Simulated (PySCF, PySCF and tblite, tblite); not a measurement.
# C₆H₈F₆: telling isomers apart by computed NMR, part 2 of 3

PySCF and tblite. Atoms count from 0. The steps go on from the part before.

## (5) Boltzmann average, isomer A: properties at PBE0/pcSseg-1

The job: settings as JSON, then the geometry in Å.

```
{"job": {"study": "conf", "smiles": "C[C@H]([C@H](C)C(F)(F)F)C(F)(F)F", "search": {"seed": 2465, "n_embed": 200, "ff_keep": 30, "window": 2.5, "nmax": 7, "temps": [250, 298.15, 350], "t_ref": 298.15, "order": 0.001}, "level": {"nmr": {"xc": "PBE0", "basis": "pcSseg-1"}}, "kind": "conf"}, "charge": 0, "multiplicity": 1}
C      1.462364     0.345667     1.410641
C      0.550060     0.620731     0.212666
C     -0.763970    -0.184673     0.322790
C     -0.727868    -1.580843    -0.297760
C     -1.949811     0.591509    -0.251192
F     -1.928876     0.733781    -1.576598
F     -3.107891    -0.015126     0.052091
F     -2.031742     1.831179     0.266257
C      1.353546     0.354386    -1.060735
F      1.943565    -0.850242    -1.072098
F      0.640857     0.439308    -2.187519
F      2.345383     1.253270    -1.174974
H      2.397049     0.891139     1.305656
H      1.688792    -0.715364     1.483843
H      0.977908     0.668250     2.327779
H      0.312966     1.690850     0.185454
H     -0.991898    -0.276409     1.391621
H      0.098596    -2.154686     0.111246
H     -0.619131    -1.528580    -1.378340
H     -1.655049    -2.103468    -0.073863
```

Output:

```text
conformer  sym    E(xTB)   E(DFT)   G(298.15 K)  weight  dipole/D
    1     Ci      0.000    0.000    0.280   0.3840    0.003
    2     C1      1.194    0.039    0.000   0.6160    2.831

mean shielding (ppm) by class
class atoms           250 K   298.15 K      350 K
  0 C  0,3          172.433    172.442    172.451
  1 C  1,2          142.938    142.948    142.957
  2 C  4,8           50.848      50.85     50.852
  3 F  5,6,7        256.773    256.784    256.795
  4 H  12,13,14      30.288     30.289     30.289
  5 H  15,16         29.351      29.35      29.35
```

The search (ETKDG and KDG, MMFF94s, GFN2-xTB) embedded 200 structures, kept 2 distinct ones after the force field and 2 after xTB; 2 were carried on (window 2.5 kcal/mol at the search's own energies). Energies: PBE0/pcSseg-1 with D3(BJ).

Conformer by conformer (298 K):

```csv
no.,group,mirror pair,ΔE xTB,ΔE DFT,ΔG,weight (%),μ (D),C0–C1–C2–C3 (°),"A, B, C (GHz)"
1,Ci,no,0.00,0.00,0.28,38.4,0.00,180,"1.67, 0.58, 0.51"
2,C1,yes,1.19,0.04,0.00,61.6,2.83,-89,"1.50, 0.63, 0.61"
```

Energies in kcal/mol. ΔG holds xTB vibrations and rotation, symmetry numbers and mirror pairs.

Weights (%) by temperature:

```
no.  250 K  298 K  350 K
  2   61.0   61.6   62.2
  1   39.0   38.4   37.8
```

How the weights hang on the way they are made:

```
                                  scheme    2   1  mean μ (D)
                         DFT free energy   62  38        1.75
            DFT energy, symmetry counted   65  35        1.85
                        DFT energy alone   48  52        1.37
            xTB energy, symmetry counted   21  79        0.60
                         xTB free energy   19  81        0.53
                   lowest conformer only  100   0        2.83
                           equal weights   50  50        1.42
conformers found from three starts alone  100   0        2.83
```

Shifts against references run at the same level ($^{19}$F CFCl3 170.9, $^{13}$C TMS 186.9, $^{1}$H TMS 31.72 ppm of shielding), by class of atoms, at 298 K:

```csv
atoms,environment,no. 2,no. 1,average
"C4, C8",CF3 carbon,135.9,136.3,136.1
"C1, C2",sp3 CH,43.4,45.0,44.0
"C0, C3",methyl carbon,13.9,15.5,14.5
"H15, H16",hydrogen on an sp3 CH,2.41,2.30,2.37
"H12, H13, H14 and 3 more",hydrogen on a methyl carbon,1.40,1.47,1.43
"F5, F6, F7 and 3 more",fluorine of a CF3 group,-86.6,-84.6,-85.8
```

Effective distances for nuclear Overhauser effects, ⟨r⁻⁶⟩^(−1/6) over all pairs of two classes (Å): H12···H15 2.73.

## (6) GFN2-xTB relaxation, isomer B, conformer 1

The job: settings as JSON, then the geometry in Å.

```
{"job": {"xc": "GFN2-xTB", "basis": "xTB", "kind": "relax"}, "charge": 0, "multiplicity": 1}
C      1.062000    -1.343800    -0.432900
C      0.761600     0.167100    -0.391700
C     -0.687800     0.519800     0.005500
C     -1.211200    -0.172200     1.253600
C     -1.658000     0.267000    -1.147700
F     -1.252800     0.913000    -2.272200
F     -1.757700    -1.039300    -1.455000
F     -2.890200     0.723800    -0.857100
C      1.775400     0.843100     0.541200
F      1.686300     0.388200     1.810000
F      3.032300     0.641400     0.109000
F      1.560800     2.178100     0.570600
H      2.071200    -1.522100    -0.770000
H      0.961300    -1.807800     0.551000
H      0.380500    -1.849000    -1.122200
H      0.953500     0.562900    -1.374900
H     -0.733700     1.606800     0.199400
H     -2.216900     0.170200     1.515300
H     -0.573600     0.026000     2.132400
H     -1.268100    -1.262400     1.132700
```

Output:

```text
step      E/eV     max force
  0   -1234.35361    1.056
  1   -1234.40883    0.377
  2   -1234.42672    0.222
  3   -1234.43140    0.106
  4   -1234.43252    0.059
  5   -1234.43330    0.050
  6   -1234.43413    0.066
  7   -1234.43485    0.076
  8   -1234.43531    0.055
  9   -1234.43559    0.029
 10   -1234.43559    0.029
 11   -1234.43570    0.027
 12   -1234.43604    0.033
 13   -1234.43621    0.039
 14   -1234.43664    0.041
 15   -1234.43704    0.044
 16   -1234.43744    0.041
 17   -1234.43779    0.048
 18   -1234.43825    0.049
 19   -1234.43890    0.047
 20   -1234.43967    0.054
 21   -1234.44027    0.040
 22   -1234.44057    0.033
 23   -1234.44071    0.029
 24   -1234.44082    0.023
 25   -1234.44090    0.020
 26   -1234.44099    0.030
 27   -1234.44111    0.035
 28   -1234.44129    0.035
 29   -1234.44152    0.038
 30   -1234.44172    0.036
 31   -1234.44188    0.026
 32   -1234.44201    0.024
 33   -1234.44212    0.021
 34   -1234.44221    0.018
 35   -1234.44226    0.014
 36   -1234.44229    0.010
 37   -1234.44231    0.010
 38   -1234.44233    0.008
 39   -1234.44234    0.009
 40   -1234.44235    0.009
 41   -1234.44237    0.010
 42   -1234.44239    0.014
 43   -1234.44243    0.016
 44   -1234.44247    0.019
 45   -1234.44253    0.023
 46   -1234.44261    0.023
 47   -1234.44270    0.019
 48   -1234.44276    0.020
 49   -1234.44282    0.020
 50   -1234.44288    0.020
 51   -1234.44296    0.018
 52   -1234.44304    0.020
 53   -1234.44309    0.017
 54   -1234.44313    0.014
 55   -1234.44317    0.012
 56   -1234.44321    0.015
 57   -1234.44325    0.014
 58   -1234.44329    0.013
 59   -1234.44332    0.011
 60   -1234.44335    0.010
 61   -1234.44337    0.008
 62   -1234.44339    0.009
 63   -1234.44341    0.010
 64   -1234.44343    0.011
 65   -1234.44347    0.016
 66   -1234.44352    0.018
 67   -1234.44358    0.018
 68   -1234.44363    0.019
 69   -1234.44367    0.018
 70   -1234.44373    0.018
 71   -1234.44378    0.016
 72   -1234.44383    0.013
 73   -1234.44387    0.011
 74   -1234.44390    0.012
 75   -1234.44392    0.011
 76   -1234.44394    0.006
 77   -1234.44395    0.005
 78   -1234.44395    0.004
 79   -1234.44396    0.005
 80   -1234.44397    0.005
 81   -1234.44397    0.006
 82   -1234.44398    0.007
 83   -1234.44398    0.005
 84   -1234.44399    0.004
 85   -1234.44400    0.004
 86   -1234.44400    0.004
```

The energy fell by 0.090 eV, and the atoms moved 0.10 Å (root mean square).

## (7) Shieldings, isomer B, conformer 1: PBE0/pcSseg-1

The job: settings as JSON, then the geometry in Å.

```
{"job": {"xc": "PBE0", "basis": "pcSseg-1", "kind": "nmr", "pop": false}, "charge": 0, "multiplicity": 1}
C      1.060013    -1.360227    -0.347862
C      0.751711     0.136470    -0.389242
C     -0.685360     0.514948     0.032600
C     -1.227009    -0.258236     1.235065
C     -1.640021     0.327759    -1.145254
F     -1.235150     0.986803    -2.242391
F     -1.788934    -0.953389    -1.510740
F     -2.865638     0.784999    -0.859462
C      1.763058     0.872643     0.487450
F      1.740281     0.480697     1.769229
F      3.015910     0.682193     0.055006
F      1.562249     2.199826     0.496825
H      2.059945    -1.535959    -0.737568
H      1.018514    -1.735372     0.671287
H      0.352821    -1.910729    -0.960076
H      0.925303     0.517170    -1.403282
H     -0.710102     1.589995     0.249431
H     -2.204378     0.132907     1.507818
H     -0.564698    -0.147847     2.087803
H     -1.333662    -1.313973     1.000328
```

Output:

```text
coarse grid: 17992 points
cycle   1  E = -831.2894167295  dE =  1.837e+00  |g| = 1.214e+00  |ddm| = 3.847e+00
cycle   2  E = -831.0615007251  dE =  2.279e-01  |g| = 1.769e+00  |ddm| = 1.483e+00
cycle   3  E = -831.5374712754  dE = -4.760e-01  |g| = 8.607e-02  |ddm| = 9.134e-01
cycle   4  E = -831.5385247876  dE = -1.054e-03  |g| = 5.139e-02  |ddm| = 1.027e-01
cycle   5  E = -831.5391095545  dE = -5.848e-04  |g| = 6.091e-03  |ddm| = 4.631e-02
cycle   6  E = -831.5391163194  dE = -6.765e-06  |g| = 1.904e-03  |ddm| = 7.291e-03
final grid: 179848 points
cycle   7  E = -831.6494237863  dE = -1.000e-04  |g| = 9.838e-03  |ddm| = 4.082e-02
cycle   8  E = -831.6494100892  dE =  1.370e-05  |g| = 1.342e-02  |ddm| = 1.731e-02
cycle   9  E = -831.6494449117  dE = -3.482e-05  |g| = 1.078e-03  |ddm| = 9.733e-03
cycle  10  E = -831.6494450904  dE = -1.788e-07  |g| = 3.215e-04  |ddm| = 9.077e-04
cycle  11  E = -831.6494451072  dE = -1.678e-08  |g| = 9.311e-05  |ddm| = 2.482e-04
cycle  12  E = -831.6494451088  dE = -1.602e-09  |g| = 2.010e-05  |ddm| = 8.334e-05
cycle  13  E = -831.6494451089  dE = -4.889e-11  |g| = 7.050e-06  |ddm| = 1.592e-05
converged SCF energy = -831.6494451089

GIAO shielding tensors (ppm)
atom      isotropic    diamagn.    paramagn.     s11        s22        s33       span
  0 C      176.912     247.537     -70.625    168.946    174.442    187.349     18.403
  1 C      145.778     251.382    -105.605    134.747    143.438    159.148     24.401
  2 C      145.760     251.371    -105.612    134.727    143.407    159.144     24.417
  3 C      176.917     247.529     -70.612    168.923    174.451    187.377     18.454
  4 C       50.160     244.666    -194.505     44.683     46.762     59.037     14.353
  5 F      261.348     474.774    -213.426    170.332    266.433    347.278    176.947
  6 F      267.147     475.736    -208.589    186.037    277.111    338.294    152.257
  7 F      257.479     471.700    -214.220    166.126    260.360    345.952    179.827
  8 C       50.168     244.673    -194.504     44.696     46.769     59.040     14.344
  9 F      267.177     475.738    -208.560    186.059    277.156    338.318    152.259
 10 F      257.496     471.703    -214.207    166.148    260.343    345.997    179.850
 11 F      261.384     474.773    -213.389    170.368    266.507    347.276    176.908
 12 H       30.313      29.252       1.061     24.879     28.416     37.644     12.765
 13 H       30.504      30.776      -0.272     27.006     29.026     35.480      8.474
 14 H       30.321      30.661      -0.340     24.204     30.407     36.352     12.148
 15 H       28.969      32.704      -3.735     24.960     29.488     32.460      7.500
 16 H       28.968      32.703      -3.735     24.967     29.480     32.458      7.491
 17 H       30.313      29.249       1.064     24.880     28.412     37.646     12.766
 18 H       30.322      30.661      -0.339     24.207     30.406     36.352     12.145
 19 H       30.505      30.772      -0.267     27.007     29.021     35.488      8.481
```

It took 58 s on 1 thread of Arm Neoverse V2, shared host; peak memory 1.3 GiB.

In short: HOMO -10.09 eV, LUMO 1.42 eV; dipole 1.26 D.

## (8) Boltzmann average, isomer B: properties at PBE0/pcSseg-1

The job: settings as JSON, then the geometry in Å.

```
{"job": {"study": "conf", "smiles": "C[C@@H]([C@H](C)C(F)(F)F)C(F)(F)F", "search": {"seed": 2465, "n_embed": 200, "ff_keep": 30, "window": 2.5, "nmax": 7, "temps": [250, 298.15, 350], "t_ref": 298.15, "order": 0.001}, "level": {"nmr": {"xc": "PBE0", "basis": "pcSseg-1"}}, "kind": "conf"}, "charge": 0, "multiplicity": 1}
C      1.060013    -1.360227    -0.347862
C      0.751711     0.136470    -0.389242
C     -0.685360     0.514948     0.032600
C     -1.227009    -0.258236     1.235065
C     -1.640021     0.327759    -1.145254
F     -1.235150     0.986803    -2.242391
F     -1.788934    -0.953389    -1.510740
F     -2.865638     0.784999    -0.859462
C      1.763058     0.872643     0.487450
F      1.740281     0.480697     1.769229
F      3.015910     0.682193     0.055006
F      1.562249     2.199826     0.496825
H      2.059945    -1.535959    -0.737568
H      1.018514    -1.735372     0.671287
H      0.352821    -1.910729    -0.960076
H      0.925303     0.517170    -1.403282
H     -0.710102     1.589995     0.249431
H     -2.204378     0.132907     1.507818
H     -0.564698    -0.147847     2.087803
H     -1.333662    -1.313973     1.000328
```

Output:

```text
conformer  sym    E(xTB)   E(DFT)   G(298.15 K)  weight  dipole/D
    1     C2      0.000    0.000    0.000   1.0000    1.257

mean shielding (ppm) by class
class atoms           250 K   298.15 K      350 K
  0 C  0,3          176.915    176.915    176.915
  1 C  1,2          145.769    145.769    145.769
  2 C  4,8           50.164     50.164     50.164
  3 F  5,6,7        262.005    262.005    262.005
  4 H  12,13,14       30.38      30.38      30.38
  5 H  15,16         28.969     28.969     28.969
```

The search (ETKDG and KDG, MMFF94s, GFN2-xTB) embedded 200 structures, kept 3 distinct ones after the force field and 2 after xTB; 1 was carried on (window 2.5 kcal/mol at the search's own energies). Energies: PBE0/pcSseg-1 with D3(BJ).

Conformer by conformer (298 K):

| no. | group | mirror pair | ΔE xTB | ΔE DFT | ΔG | weight (%) | μ (D) | C0–C1–C2–C3 (°) | A, B, C (GHz) |
| --- | --- | --- | --- | --- | --- | --- | --- | --- | --- |
| 1 | C2 | no | 0.00 | 0.00 | 0.00 | 100.0 | 1.26 | 41 | 1.60, 0.55, 0.54 |

Energies in kcal/mol. ΔG holds xTB vibrations and rotation, symmetry numbers and mirror pairs.

Shifts against references run at the same level ($^{19}$F CFCl3 170.9, $^{13}$C TMS 186.9, $^{1}$H TMS 31.72 ppm of shielding), by class of atoms, at 298 K:

```csv
atoms,environment,average
"C4, C8",CF3 carbon,136.8
"C1, C2",sp3 CH,41.2
"C0, C3",methyl carbon,10.0
"H15, H16",hydrogen on an sp3 CH,2.75
"H12, H13, H14 and 3 more",hydrogen on a methyl carbon,1.34
"F5, F6, F7 and 3 more",fluorine of a CF3 group,-91.1
```

Effective distances for nuclear Overhauser effects, ⟨r⁻⁶⟩^(−1/6) over all pairs of two classes (Å): H12···H15 2.88.

## (9) Shieldings, isomer A, conformer 1: PBE0/6-31G*

The job: settings as JSON, then the geometry in Å.

```
{"job": {"xc": "PBE0", "basis": "6-31G*", "kind": "nmr", "pop": false}, "charge": 0, "multiplicity": 1}
C     -1.689790    -0.702767    -0.714935
C     -0.707421     0.295844    -0.097112
C      0.707189    -0.295003     0.097735
C      1.689965     0.703817     0.714285
C      1.268029    -0.763852    -1.248308
F      2.582751    -1.011467    -1.190668
F      0.709823    -1.904037    -1.683229
F      1.094157     0.142676    -2.221224
C     -1.269246     0.764746     1.248565
F     -0.711567     1.905321     1.683297
F     -2.584010     1.012145     1.189864
F     -1.096063    -0.141516     2.221848
H     -1.705796    -1.628046    -0.142867
H     -1.414244    -0.929488    -1.739585
H     -2.693078    -0.284468    -0.726875
H     -0.641854     1.188929    -0.728965
H      0.641777    -1.187867     0.729839
H      1.705404     1.628557     0.141533
H      2.693283     0.285728     0.724745
H      1.415543     0.931425     1.739020
```

Output:

```text
coarse grid: 17992 points
cycle   1  E = -831.4435435732  dE =  1.838e+00  |g| = 1.238e+00  |ddm| = 4.089e+00
cycle   2  E = -831.1976067281  dE =  2.459e-01  |g| = 1.786e+00  |ddm| = 1.761e+00
cycle   3  E = -831.7122321077  dE = -5.146e-01  |g| = 8.993e-02  |ddm| = 1.090e+00
cycle   4  E = -831.7137549718  dE = -1.523e-03  |g| = 4.409e-02  |ddm| = 1.251e-01
cycle   5  E = -831.7142277072  dE = -4.727e-04  |g| = 4.792e-03  |ddm| = 4.525e-02
cycle   6  E = -831.7142317647  dE = -4.057e-06  |g| = 2.162e-03  |ddm| = 5.729e-03
final grid: 179848 points
cycle   7  E = -831.6997140867  dE = -7.734e-05  |g| = 1.098e-02  |ddm| = 4.047e-02
cycle   8  E = -831.6996955308  dE =  1.856e-05  |g| = 1.516e-02  |ddm| = 2.188e-02
cycle   9  E = -831.6997399299  dE = -4.440e-05  |g| = 9.046e-04  |ddm| = 1.215e-02
cycle  10  E = -831.6997400885  dE = -1.586e-07  |g| = 2.885e-04  |ddm| = 8.819e-04
cycle  11  E = -831.6997401054  dE = -1.686e-08  |g| = 5.175e-05  |ddm| = 2.349e-04
cycle  12  E = -831.6997401058  dE = -4.766e-10  |g| = 1.961e-05  |ddm| = 5.588e-05
converged SCF energy = -831.6997401058

GIAO shielding tensors (ppm)
atom      isotropic    diamagn.    paramagn.     s11        s22        s33       span
  0 C      181.443     248.905     -67.463    171.656    178.932    193.741     22.085
  1 C      154.321     248.331     -94.009    145.197    152.454    165.314     20.117
  2 C      154.354     248.331     -93.977    145.229    152.501    165.333     20.104
  3 C      181.462     248.903     -67.441    171.686    178.927    193.772     22.085
  4 C       68.045     242.857    -174.812     62.406     68.236     73.494     11.088
  5 F      276.782     470.886    -194.103    199.609    282.279    348.459    148.850
  6 F      266.827     474.845    -208.018    189.573    270.948    339.959    150.386
  7 F      291.270     476.052    -184.782    212.992    303.196    357.621    144.630
  8 C       68.037     242.861    -174.825     62.397     68.235     73.477     11.080
  9 F      266.846     474.838    -207.993    189.562    270.904    340.071    150.509
 10 F      276.739     470.885    -194.145    199.558    282.221    348.438    148.880
 11 F      291.266     476.045    -184.778    212.983    303.215    357.600    144.617
 12 H       31.398      30.913       0.484     28.504     28.879     36.810      8.307
 13 H       30.842      30.698       0.144     25.165     31.536     35.825     10.659
 14 H       30.909      30.156       0.753     25.103     30.131     37.492     12.388
 15 H       30.040      32.096      -2.056     27.998     29.423     32.700      4.703
 16 H       30.041      32.093      -2.052     27.999     29.418     32.707      4.708
 17 H       31.401      30.917       0.485     28.509     28.884     36.811      8.303
 18 H       30.910      30.156       0.754     25.102     30.135     37.493     12.391
 19 H       30.845      30.694       0.151     25.171     31.527     35.836     10.664
```

Run time: 36 s. Hardware: 1 thread of Arm Neoverse V2, shared host; peak memory 1.1 GiB.

In short: HOMO -9.72 eV, LUMO 2.75 eV; dipole 0.00 D.

## (10) Single-point energy, isomer A, conformer 1: BLYP/pcseg-1

Changed since step 9:

```diff
@@ -1,2 +1,2 @@
-{"job": {"xc": "PBE0", "basis": "6-31G*", "kind": "nmr", "pop": false}, "charge": 0, "multiplicity": 1}
+{"job": {"xc": "BLYP", "basis": "pcseg-1", "kind": "sp"}, "charge": 0, "multiplicity": 1}
 C     -1.689790    -0.702767    -0.714935
```

Output:

```text
coarse grid: 17992 points
cycle   1  E = -831.8157124445  dE =  1.589e+00  |g| = 1.180e+00  |ddm| = 4.434e+00
cycle   2  E = -831.2534430719  dE =  5.623e-01  |g| = 2.198e+00  |ddm| = 2.245e+00
cycle   3  E = -832.0677110170  dE = -8.143e-01  |g| = 1.572e-01  |ddm| = 1.458e+00
cycle   4  E = -832.0723309037  dE = -4.620e-03  |g| = 7.878e-02  |ddm| = 2.168e-01
cycle   5  E = -832.0737571418  dE = -1.426e-03  |g| = 1.029e-02  |ddm| = 8.410e-02
cycle   6  E = -832.0737760263  dE = -1.888e-05  |g| = 5.334e-03  |ddm| = 1.527e-02
cycle   7  E = -832.0737816835  dE = -5.657e-06  |g| = 1.008e-03  |ddm| = 4.789e-03
final grid: 179848 points
cycle   8  E = -832.2221620229  dE = -1.021e-04  |g| = 1.413e-02  |ddm| = 6.553e-02
cycle   9  E = -832.2220743943  dE =  8.763e-05  |g| = 2.567e-02  |ddm| = 3.074e-02
cycle  10  E = -832.2222019888  dE = -1.276e-04  |g| = 1.684e-03  |ddm| = 2.109e-02
cycle  11  E = -832.2222025268  dE = -5.381e-07  |g| = 4.350e-04  |ddm| = 1.684e-03
cycle  12  E = -832.2222025729  dE = -4.603e-08  |g| = 4.166e-05  |ddm| = 4.462e-04
cycle  13  E = -832.2222025732  dE = -3.513e-10  |g| = 1.620e-05  |ddm| = 6.375e-05
converged SCF energy = -832.2222025732
```

Wall time 33 s (1 thread of Arm Neoverse V2, shared host); peak memory 0.75 GiB.

Key values: HOMO -8.40 eV, LUMO 0.70 eV; dipole 0.00 D.

(Continued in part 3 of 3.)
